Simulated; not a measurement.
# SiS2F6 (element-swapped structure): how the settings move a single-point run

How sensitive is a single-point run of SiS2F6 (element-swapped structure) to its settings? A reference run comes first, then four runs with altered input.

Program: an electronic-structure code. Level of theory: reference: DFT PBE, plane waves, PAW, scalar-relativistic, no spin polarisation. These are calculated values, not measurements.

### 1 The system as given

It takes space group P-3m1 (No. 164, trigonal). Conventional cell: a = 6.320 Å, b = 6.320 Å, c = 5.233 Å, α = 90.00°, β = 90.00°, γ = 120.00°. Si (site symmetry -3m) has 6 F at 1.82 Å as nearest neighbours. F (site symmetry m) has 1 Si at 1.82 Å as nearest neighbours. S (site symmetry 3m) has 3 F at 2.18 Å as nearest neighbours.

Coordinates:

```cif
data_structure
_symmetry_space_group_name_H-M 'P 1'
_symmetry_Int_Tables_number 1
_cell_length_a 6.3196
_cell_length_b 6.3196
_cell_length_c 5.2334
_cell_angle_alpha 90.000
_cell_angle_beta 90.000
_cell_angle_gamma 120.000
_cell_volume 181.01
loop_
_atom_site_label
_atom_site_type_symbol
_atom_site_fract_x
_atom_site_fract_y
_atom_site_fract_z
_atom_site_occupancy
Si1 Si 0.00000 0.00000 0.00000 1
F1 F 0.13600 0.86400 0.20000 1
F2 F 0.13600 0.27200 0.20000 1
F3 F 0.72800 0.86400 0.20000 1
F4 F 0.86400 0.13600 0.80000 1
F5 F 0.27200 0.13600 0.80000 1
F6 F 0.86400 0.72800 0.80000 1
S1 S 0.33333 0.66667 0.25000 1
S2 S 0.66667 0.33333 0.75000 1
```

### 2 The reference run

input.yaml

```yaml
crystal:
  lattice:
    - [6.319636, 0.0, 0.0]
    - [-3.159818, 5.472969, 0.0]
    - [0.0, 0.0, 5.233448]
  atoms:
    - { symbol: Si, position: [0.0, 0.0, 0.0] }
    - { symbol: F, position: [0.136, 0.864, 0.2] }
    - { symbol: F, position: [0.136, 0.272, 0.2] }
    - { symbol: F, position: [0.728, 0.864, 0.2] }
    - { symbol: F, position: [0.864, 0.136, 0.8] }
    - { symbol: F, position: [0.272, 0.136, 0.8] }
    - { symbol: F, position: [0.864, 0.728, 0.8] }
    - { symbol: S, position: [0.33333, 0.66667, 0.25] }
    - { symbol: S, position: [0.66667, 0.33333, 0.75] }
  symmetry: { tolerance: 0.0003 }
kpoints:
  mp_grid: { grid: [4, 4, 4], shift: [0, 0, 0] }
magnetization:
  spin_polarized: false
scf:
  occupations: { method: cold, width: 0.2317 }
hamiltonian:
  pseudopotentials: { kind: paw }
  xc: pbe
basis:
  ecutwfc: 420
output:
  forces: true
  stress: true
  eigenvalues: true
```

Command:

```console
$ dft run input.yaml --threads 1 --pin off --max-ram 2560MiB --backend cpu --events-out ev --progress --plain --runs-dir out
```

The program printed, shortened:

```text
Warning: the atoms were moved onto the symmetric positions of the space group found under crystal.symmetry.tolerance 3.0e-4 (fractional; no operation is sought that the atoms, as they stand in a round, miss by more than twice it, and no atom is moved by as much as it), and the run uses [...]
Warning: RAYON_NUM_THREADS=1 ignored (pool sized by the plan → 1); use --threads N
[...]
Pseudopotentials: kind: paw
Pseudopotential: Si, paw, valence charge 4, recommended cutoff 420 eV (normal), Si.paw
Pseudopotential: F, paw, valence charge 7, recommended cutoff 420 eV (normal), F.paw
Pseudopotential: S, paw, valence charge 6, recommended cutoff 420 eV (normal), S.paw
Functional definition: PBE
[...]
Crystal: 9 atoms, lattice volume = 181.010 Å³
Basis set: ecut = 420 eV, 3557 PW (Γ), exchange–correlation on 90×90×72 points (8 copies of the dense FFT grid, shifted against one another)
Bands: 38, of which v1, the nominal top of the filled ones, is band 29 counted from 1 (28 counted from 0)
Symmetry: 12 space group operations
Space group: P-3m1 (ITA 164), of the structure as read, at distance tolerance 1.7e-3 Å
k-points: 13 of 64
[...]
SCF iter   1: F=—  HF=-7284.588356 eV  |F-HF|=—  |Δ(HF+E_count)|=         —  Δρ=6.76e-3  dr2=4.72e-2  ethr=1.77e-3  ⟨swp⟩=5.4  Hψ=2137  notcnv=0  defer=5
[...]
SCF iter   8: F=-7284.576437 eV  HF=-7284.576437 eV  |F-HF|=6.69e-9  |Δ(HF+E_count)|=   1.86e-8  S|Δr|=    0.00e0  Δρ=1.80e-6  dr2=5.95e-9  ethr=1.72e-10  ⟨swp⟩=11.2  Hψ=2173  notcnv=0
[...]
SCF converged after 8 iterations
Stability not checked: this state was not tested for a lower state beside it, because cold or Methfessel-Paxton smearing, or corrected tetrahedra, fill the levels in a way that the test cannot read (fill_not_monotonic; see scf.lower_state_search)
Free energy (F): -7284.576437 eV
[...]
E sigma→0 (E₀):  -7284.574633 eV
Entropy (-TS):   -0.005412 eV (-0.601 meV/atom)
Fermi energy:    0.308591 eV
[...]
--- Forces (eV/Å), atoms counted from 1 ---
  atom   1  Si    -0.00000000    -0.00000000     0.00000000
  atom   2  F     -1.05199243     0.60736811    -0.46413412
  atom   3  F     -0.00000000    -1.21473623    -0.46413412
  atom   4  F      1.05199243     0.60736811    -0.46413412
  atom   5  F      1.05199243    -0.60736811     0.46413412
  atom   6  F     -1.05199243    -0.60736811     0.46413412
  atom   7  F      0.00000000     1.21473623     0.46413412
  atom   8  S     -0.00000000    -0.00000000    -0.82167026
[...]
--- Stress (GPa, compression-positive) ---
       -6.505803      -0.000000      -0.000000
       -0.000000      -6.505803      -0.000000
       -0.000000      -0.000000      -4.455926
  P = ⅓ Tr σ = -5.8225 GPa (-58.225 kbar)
--- Band table (eV; the first three rows and the last of 13) ---
[...]
```

Run time: 2.8 s. Hardware: 1 thread of Intel Xeon 6975P-C (Granite Rapids), shared host; peak memory 0.48 GiB.

### 3 Changed: occupations.width 0.05, xc rpbe

Edit input.yaml of step 2 so:

```diff
@@ -21,6 +21,6 @@
 scf:
-  occupations: { method: cold, width: 0.2317 }
+  occupations: { method: cold, width: 0.05 }
 hamiltonian:
   pseudopotentials: { kind: paw }
-  xc: pbe
+  xc: rpbe
 basis:
```

Command:

```console
$ dft run input.yaml --threads 1 --pin off --max-ram 2560MiB --backend cpu --events-out ev --progress --plain --runs-dir out
```

The program printed, shortened:

```text
Warning: the atoms were moved onto the symmetric positions of the space group found under crystal.symmetry.tolerance 3.0e-4 (fractional; no operation is sought that the atoms, as they stand in a round, miss by more than twice it, and no atom is moved by as much as it), and the run uses [...]
Warning: RAYON_NUM_THREADS=1 ignored (pool sized by the plan → 1); use --threads N
[...]
Pseudopotentials: kind: paw
Pseudopotential: Si, paw, valence charge 4, recommended cutoff 420 eV (normal), Si.paw
Pseudopotential: F, paw, valence charge 7, recommended cutoff 420 eV (normal), F.paw
Pseudopotential: S, paw, valence charge 6, recommended cutoff 420 eV (normal), S.paw
Functional definition: RPBE
[...]
Crystal: 9 atoms, lattice volume = 181.010 Å³
Basis set: ecut = 420 eV, 3557 PW (Γ), exchange–correlation on 90×90×72 points (8 copies of the dense FFT grid, shifted against one another)
Bands: 38, of which v1, the nominal top of the filled ones, is band 29 counted from 1 (28 counted from 0)
Symmetry: 12 space group operations
[...]
SCF converged after 8 iterations
Stability not checked: this state was not tested for a lower state beside it, because cold or Methfessel-Paxton smearing, or corrected tetrahedra, fill the levels in a way that the test cannot read (fill_not_monotonic; see scf.lower_state_search)
Free energy (F): -7307.237812 eV
[...]
E sigma→0 (E₀):  -7307.237180 eV
Entropy (-TS):   -0.001896 eV (-0.211 meV/atom)
Fermi energy:    0.485981 eV
[...]
--- Forces (eV/Å), atoms counted from 1 ---
  atom   1  Si    -0.00000000     0.00000000     0.00000000
  atom   2  F     -1.00911282     0.58261156    -0.37234090
  atom   3  F     -0.00000000    -1.16522312    -0.37234090
  atom   4  F      1.00911282     0.58261156    -0.37234090
  atom   5  F      1.00911282    -0.58261156     0.37234090
  atom   6  F     -1.00911282    -0.58261156     0.37234090
  atom   7  F      0.00000000     1.16522312     0.37234090
  atom   8  S     -0.00000000    -0.00000000    -0.70600529
[...]
--- Stress (GPa, compression-positive) ---
       -4.225780      -0.000000      -0.000000
       -0.000000      -4.225780      -0.000000
       -0.000000      -0.000000      -3.154197
  P = ⅓ Tr σ = -3.8686 GPa (-38.686 kbar)
--- Band table (eV; the first three rows and the last of 13) ---
[...]
```

Run time: 2.9 s. Hardware: 1 thread of Intel Xeon 6975P-C (Granite Rapids), shared host; peak memory 0.49 GiB.

After a change of functional the difference of the totals has no physical meaning; the pressure goes from -5.8 to -3.9 GPa and the largest force goes from 1.30 to 1.22 eV/Å. The smearing changed too.

### 4 Changing settings: occupations.method tetrahedron, width left out

Edit input.yaml of step 2 so:

```diff
@@ -21,3 +21,3 @@
 scf:
-  occupations: { method: cold, width: 0.2317 }
+  occupations: { method: tetrahedron }
 hamiltonian:
```

Command:

```console
$ dft run input.yaml --threads 1 --pin off --max-ram 2560MiB --backend cpu --events-out ev --progress --plain --runs-dir out
```

The program printed:

```text
Warning: output.forces, output.stress, relax.cell or npt_langevin: where a Kohn–Sham band that disperses or a degenerate level is filled in part under the method tetrahedron, the forces or the stress that this run publishes need not agree with its energy (scf.occupations.method in the input reference, under Limitations); prefer a smearing scheme for the forces or the stress
Warning: the atoms were moved onto the symmetric positions of the space group found under crystal.symmetry.tolerance 3.0e-4 (fractional; no operation is sought that the atoms, as they stand in a round, miss by more than twice it, and no atom is moved by as much as it), and the run uses the moved positions. Before a round's move an operation carried an atom to 6.32e-5 Å from where it should land, the largest such distance. Atom 7 (counting from 0) moved farthest, by 3.65e-5 Å; the longest move in fractions of the cell, of whichever atom, is 0.01 of the tolerance, in 1 round. To run the atoms as typed, lower crystal.symmetry.tolerance until the operations that they miss are no longer found, or set crystal.symmetry.detect: false (a key that needs symmetry detection or time reversal refuses this as the deck is read). The positions used, in the order of the run's atom list: position: [0.0, 0.0, 0.0]; position: [0.136, 0.864, 0.2]; position: [0.136, 0.272, 0.2]; position: [0.728, 0.864, 0.2]; position: [0.864, 0.136, 0.8]; position: [0.272, 0.136, 0.8]; position: [0.864, 0.728, 0.8]; position: [0.3333333333333333, 0.6666666666666666, 0.25]; position: [0.6666666666666666, 0.3333333333333333, 0.75]; The lattice was moved too: crystal.lattice misses the space group found at crystal.symmetry.tolerance 3.0e-4 in a digit that the deck types, which is why this is a warning: making the lattice exact moves one of its numbers by a whole unit of that number's last typed decimal, or more. The operation that it misses by the most changes a squared length by the fraction 1.17e-6. The run uses the lattice that is a stretch of the typed one, with no rotation, onto the one that keeps every operation to a double's rounding (on a very oblique basis the stretch itself rounds by more); the deck's lattice vector that moved farthest moved by 2.13e-6 Å. To run the lattice as typed, set crystal.symmetry.tolerance under 1.16e-6, the least fraction by which an operation that the lattice misses changes a squared length (the same key also sets how far an atom may lie from its image, so lowering it can lose operations that the atoms keep only within it), or set crystal.symmetry.detect: false, as for the atoms. crystal.lattice made exact, in Å and degrees: [[6.319638125416835, 0.0, 0.0], [-3.1598190627084173, 5.472967159335647, 0.0], [0.0, 0.0, 5.233448]]. Pasted over the deck's crystal.lattice, beside positions in fractional coordinates, it runs the same cell (given as lengths and angles, that cell in the form's own orientation, a rigid turn of the misfit's size from the one run here, for which a checkpoint.post_process_only pass over this run's state can be refused: where this run relaxes nothing, give such a pass this deck's own crystal.lattice, as typed; behind a relaxation, as crystal.lattice, the state's own cell, identity.cell in its checkpoint.json), and a matrix so pasted ends this notice, except on a very skew basis of the lattice, where the rounding of the pasted numbers themselves can read as a misfit: the cell is then moved again, and that move is told again. The lattice as run is in this notice's lattice.as_run_ang field (Run.prep()["deck_notices"] in Python, the deck_notice line of an events file, deck_notices of dft run --dry-run=json, or deck_notices in record.json in the deck's checkpoint.write directory).
Warning: RAYON_NUM_THREADS=1 ignored (pool sized by the plan → 1); use --threads N
band count auto-derived: 39 (N_el = 58.0; filled up to band 29; 38 by the electrons, moments and atoms)
Engine: dft, x86_64-unknown-linux-gnu
Pseudopotentials: kind: paw
Pseudopotential: Si, paw, valence charge 4, recommended cutoff 420 eV (normal), Si.paw
Pseudopotential: F, paw, valence charge 7, recommended cutoff 420 eV (normal), F.paw
Pseudopotential: S, paw, valence charge 6, recommended cutoff 420 eV (normal), S.paw
Functional definition: PBE
  parameter kappa = 0.804
  parameter beta = 0.06672455060314922
  exchange = pbe_x(kappa = kappa, mu = beta*pi^2/3)
  correlation = pbe_c(beta = beta)
Crystal: 9 atoms, lattice volume = 181.010 Å³
Basis set: ecut = 420 eV, 3557 PW (Γ), exchange–correlation on 90×90×72 points (8 copies of the dense FFT grid, shifted against one another)
Bands: 39, of which v1, the nominal top of the filled ones, is band 29 counted from 1 (28 counted from 0)
Symmetry: 12 space group operations
Space group: P-3m1 (ITA 164), of the structure as read, at distance tolerance 1.7e-3 Å
k-points: 13 of 64
Non-local potential: Si, projectors of the file, l = 0: 2, l = 1: 2, l = 2: 2
Non-local potential: F, projectors of the file, l = 0: 2, l = 1: 2, l = 2: 1
Non-local potential: S, projectors of the file, l = 0: 2, l = 1: 2, l = 2: 2
PAW form: soft (Blöchl's): semilocal exchange-correlation on the pseudo side does not see the compensation charge
PAW one-centre angular grid: Si, 110 points (default); XC on 64 Gauss nodes
PAW one-centre angular grid: F, 110 points (default); XC on 64 Gauss nodes
PAW one-centre angular grid: S, 110 points (default); XC on 64 Gauss nodes
Initial density: superposition of atomic densities (neutral atoms: chi_scale 0, normalization atom), corrected by the library's trained network
Initial wavefunctions: pseudopotential atomic-orbital guess
Functional: x = pbe(κ = 0.804, μ = 0.2195149727645171), c = pbe(β = 0.06672455060314922)
SCF iter   1: F=—  HF=-7284.561962 eV  |F-HF|=—  |Δ(HF+E_count)|=         —  Δρ=6.72e-3  dr2=4.47e-2  ethr=1.77e-3  ⟨swp⟩=6.3  Hψ=2280  notcnv=0
preconditioner: auto → none  [metal: no gap  n_scr=26 (ndim 8)  ℏωp=21.0 eV  f_vac=0.300  sad-step TF]
SCF iter   2: F=—  HF=-7284.557120 eV  |F-HF|=—  |Δ(HF+E_count)|=   4.84e-3  Δρ=3.67e-3  dr2=1.70e-2  ethr=7.71e-5  ⟨swp⟩=2.0  Hψ=674  notcnv=0  defer=52
SCF iter   3: F=—  HF=-7284.554420 eV  |F-HF|=—  |Δ(HF+E_count)|=   2.70e-3  Δρ=8.97e-4  dr2=1.43e-3  ethr=2.94e-5  ⟨swp⟩=2.6  Hψ=844  notcnv=0  defer=52
SCF iter   4: F=—  HF=-7284.554343 eV  |F-HF|=—  |Δ(HF+E_count)|=   7.68e-5  Δρ=8.85e-4  dr2=1.30e-3  ethr=2.47e-6  ⟨swp⟩=3.0  Hψ=961  notcnv=0  defer=52
SCF iter   5: F=—  HF=-7284.554121 eV  |F-HF|=—  |Δ(HF+E_count)|=   2.22e-4  Δρ=1.69e-4  dr2=4.65e-5  ethr=2.25e-6  ⟨swp⟩=3.0  Hψ=792  notcnv=0  defer=52
SCF iter   6: F=—  HF=-7284.554161 eV  |F-HF|=—  |Δ(HF+E_count)|=   3.92e-5  Δρ=1.91e-5  dr2=1.31e-6  ethr=8.02e-8  ⟨swp⟩=3.0  Hψ=827  notcnv=0  defer=52
SCF iter   7: F=—  HF=-7284.554163 eV  |F-HF|=—  |Δ(HF+E_count)|=   2.75e-6  Δρ=7.48e-6  dr2=1.25e-7  ethr=2.26e-9  ⟨swp⟩=3.0  Hψ=937  notcnv=0  defer=52
SCF iter   8: F=-7284.554163 eV  HF=-7284.554163 eV  |F-HF|=1.64e-9  |Δ(HF+E_count)|=   1.34e-7  Δρ=1.49e-6  dr2=2.83e-9  ethr=1.72e-10  ⟨swp⟩=7.5  Hψ=1946  notcnv=0
SCF 1 converged in 8 iterations: F = -7284.554163 eV  dr2 = 2.83e-9
SCF converged after 8 iterations
Stability not checked: this state was not tested for a lower state beside it, because cold or Methfessel-Paxton smearing, or corrected tetrahedra, fill the levels in a way that the test cannot read (fill_not_monotonic; see scf.lower_state_search)
Free energy (F): -7284.554163 eV
Harris-Foulkes:  -7284.554163 eV  (|F-HF|=1.64e-9)
Internal energy: -7284.553654 eV  (E = F + TS)
E sigma→0 (E₀):  -7284.554163 eV
Entropy (-TS):   -0.000510 eV (-0.057 meV/atom)
Fermi energy:    0.353807 eV
--- Per-component energies (eV) ---
  E_band       = -499.847551
  E_kinetic    = 1473.418835
  E_local      = -5527.539735  (includes V_loc(G=0)·N_el)
  E_nonlocal   = 518.391835
  E_hartree    = 2130.433854
  E_xc         = -716.775937
  E_vxc        = -820.180365  (∫ρ·V_xc dr)
  E_paw        = -2912.557143  (= ΣΔE_a)
  E_vpaw       = -404.818072  (= ΣTr[D̂ρ^β])
  E_aug_tail   = 0.012381  (compensation charges beyond the density's cutoff)
  E_ewald      = -2249.937743
  E_smearing   = -0.000510  (= −TS)
  E_closure    = -0.000000  (closes the sum)
  Σ components = -7284.554163   (vs F -7284.554163, Δ=0.00e0)
--- Forces (eV/Å), atoms counted from 1 ---
  atom   1  Si    -0.00000000    -0.00000000     0.00000000
  atom   2  F     -1.02388365     0.59113950    -0.48089444
  atom   3  F     -0.00000000    -1.18227901    -0.48089444
  atom   4  F      1.02388365     0.59113950    -0.48089444
  atom   5  F      1.02388365    -0.59113950     0.48089444
  atom   6  F     -1.02388365    -0.59113950     0.48089444
  atom   7  F      0.00000000     1.18227901     0.48089444
  atom   8  S     -0.00000000    -0.00000000    -0.76143995
  atom   9  S      0.00000000     0.00000000     0.76143995
  max |Σ_I F_I| component: 2.22e-16 eV/Å
--- Stress (GPa, compression-positive) ---
       -6.282208      -0.000000      -0.000000
       -0.000000      -6.282208      -0.000000
       -0.000000      -0.000000      -4.423893
  P = ⅓ Tr σ = -5.6628 GPa (-56.628 kbar)
--- Band table (eV; the first three rows and the last of 13) ---
  k-point 0: bands = ["-23.9874", "-23.1986", "-23.1982", "-23.1982", "-22.8746", "-22.8746", "-12.1959", "-11.8404", "-7.8897", "-6.9366", "-6.9366", "-6.0047", "-6.0047", "-5.6841", "-4.9241", "-4.7284", "-4.7284", "-4.1698", "-4.1698", "-3.7477", "-3.7477", "-3.6272", "-3.6188", "-3.1529", "-3.1529", "-3.0531", "-0.3849", "-0.0899", "0.5157", "0.5157", "0.6175", "0.6175", "5.0214", "6.5713", "7.8202", "9.6150", "9.6150", "10.3236", "10.3236"]
  k-point 1: bands = ["-23.9771", "-23.2110", "-23.1932", "-23.1932", "-22.8797", "-22.8797", "-12.1711", "-11.8596", "-7.8785", "-6.9517", "-6.9517", "-5.9840", "-5.9840", "-5.6974", "-4.8021", "-4.7929", "-4.7929", "-4.1576", "-4.1576", "-3.7886", "-3.6908", "-3.6908", "-3.6122", "-3.1443", "-3.1443", "-3.0697", "-0.4126", "-0.2118", "0.4739", "0.4739", "0.6581", "0.6581", "5.2089", "7.0393", "8.3077", "9.6688", "9.6688", "10.0762", "10.0762"]
  k-point 2: bands = ["-23.9665", "-23.2238", "-23.1881", "-23.1881", "-22.8850", "-22.8850", "-12.1425", "-11.8824", "-7.8673", "-6.9661", "-6.9661", "-5.9647", "-5.9647", "-5.7097", "-4.8503", "-4.8503", "-4.6252", "-4.1549", "-4.1549", "-4.0138", "-3.6226", "-3.6226", "-3.5966", "-3.1460", "-3.1460", "-3.0876", "-0.3970", "-0.3684", "0.4459", "0.4459", "0.6851", "0.6851", "5.3608", "7.8663", "8.6557", "9.7116", "9.7116", "9.8074", "9.8074"]
  k-point 12: bands = ["-23.9353", "-23.2202", "-23.2037", "-23.1835", "-22.9150", "-22.8942", "-11.8338", "-11.7715", "-9.0320", "-7.1585", "-6.7460", "-6.3965", "-5.5141", "-4.9936", "-4.8362", "-4.7385", "-4.7308", "-4.0490", "-3.8874", "-3.8485", "-3.7090", "-3.6021", "-3.5470", "-3.2801", "-3.2060", "-3.1804", "-0.3570", "-0.3104", "0.0571", "0.3192", "0.7428", "0.7948", "5.6362", "8.5583", "8.7914", "9.2452", "9.2822", "9.4298", "9.6412"]
```

Run time: 2.6 s. Hardware: 1 thread of Intel Xeon 6975P-C (Granite Rapids), shared host; peak memory 0.47 GiB.

Changing the smearing moves the energy by +2.3 meV/atom (σ→0 values), and the largest force goes from 1.30 to 1.28 eV/Å.

[end of part 1 of 2]
